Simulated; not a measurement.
# PBE0/def2-TZVPPD run of GaF (SMILES [F][Ga])

Aim: the electronic atomisation energy of GaF at PBE0/def2-TZVPPD, from 3 runs. 

Program for the calculation: unnamed code.

30 further runs of the same task are left out: 30 set aside as unsound or not needed.

## (1) The molecule

The species is GaF (2 atoms), meant as a singlet with charge 0. As SMILES, `[F][Ga]`. The shape is that of a PBE0-D4/def2-TZVP optimisation.

Bond lengths: F1–Ga2 1.787 Å.

## (2) A single-point energy at PBE0/def2-TZVPPD

The input, run.yaml:

```yaml
crystal:
  periodic: [false, false, false]
  atoms:
    - {symbol: F, position_ang: [0.000000, -0.000000, 0.006300]}
    - {symbol: Ga, position_ang: [-0.000000, 0.000000, 1.792850]}
basis:
  gaussian:
    orbitals: def2-TZVPPD.json
hamiltonian:
  xc: pbe0
accuracy: high
output:
  orbitals: {seedname: orbitals}
```

The basis set def2-TZVPPD is read from a file made from the Basis Set Exchange's data (not shown).

Launch:

```
$ dft run run.yaml --threads 1 --pin off --max-ram 3480MiB --events-out events.jsonl --progress --plain --runs-dir runs
```

What it wrote:

```text
Warning: RAYON_NUM_THREADS=1 ignored (pool sized by the plan → 1); use --threads N
Functional definition: PBE0
  name "PBE0"
  parameter a = 0.25
  parameter kappa = 0.804
  parameter beta = 0.06672455060314922
  exchange = (1 - a)*pbe_x(kappa = kappa, mu = beta*pi^2/3) + a*exact_x
  correlation = pbe_c(beta = beta)
1230 factors; integrals over basis functions are off by at most 4.6e-9 eV
mean field evaluation 1: about -55085.0559 eV, gradient 4.4e1 eV
mean field evaluation 2: about -55061.3958 eV, gradient 1.3e2 eV
mean field evaluation 4: about -55088.0072 eV, gradient 5.0e0 eV
mean field evaluation 8: about -55088.0531 eV, gradient 1.2e-1 eV
mean field evaluation 16: about -55088.0532 eV, gradient 4.4e-7 eV
mean field -55088.05315641 eV, -2024.4486134744 hartree, gradient 9.7e-9 eV, S^2 0.000000; 0 other end points of the search recorded, 0 dependent functions left out
reference -55088.05315870 eV, -2024.4486135587 hartree; 20, 20 occupied and 74, 74 virtual orbitals, 1230 factors
Total energy: -55088.05315870 eV, -2024.4486135587 hartree
```

Run time: 3.3 s. Hardware: 1 thread of Arm Neoverse V2, shared host; peak memory 0.2 GiB.

## (3) The F atom at the same level

The input, run.yaml:

```yaml
crystal:
  periodic: [false, false, false]
  atoms:
    - symbol: F
      position_ang: [0.000000, 0.000000, 0.000000]
basis:
  gaussian:
    orbitals: def2-TZVPPD.json
hamiltonian:
  xc: pbe0
magnetization:
  spin_polarized: true
  initial_magnetization: 1
accuracy: high
total_charge: 0
```

The basis set def2-TZVPPD is read from a file made from the Basis Set Exchange's data (not shown).

Run the same way, it converges to -99.67703 Eh (log not shown).

## (4) The Ga atom at the same level

The input, in.yaml:

```yaml
crystal:
  periodic: [false, false, false]
  atoms:
    - {symbol: Ga, position_ang: [0.000000, 0.000000, 0.000000]}
basis:
  gaussian:
    orbitals: def2-TZVPPD.json
magnetization:
  spin_polarized: true
  initial_magnetization: 1
hamiltonian:
  xc: {name: PBE0}
accuracy: high
```

The basis set def2-TZVPPD is read from a file made from the Basis Set Exchange's data (not shown).

Run the same way, it converges to -1924.55229 Eh (log not shown).

## (5) Summary of results

Level: PBE0/def2-TZVPPD.

```
                     quantity           value
       molecule: total energy  -2024.44861 Eh
        molecule: HOMO energy        -7.85 eV
        molecule: LUMO energy        -1.43 eV
      molecule: HOMO–LUMO gap         6.42 eV
         F atom: total energy    -99.67703 Eh
                 F atom: ⟨S²⟩           0.752
        Ga atom: total energy  -1924.55229 Eh
                Ga atom: ⟨S²⟩           0.754
electronic atomisation energy        5.967 eV
```

In words: Taking the molecule apart into free atoms costs 5.97 eV (138 kcal/mol), before zero-point energy and without spin-orbit coupling.
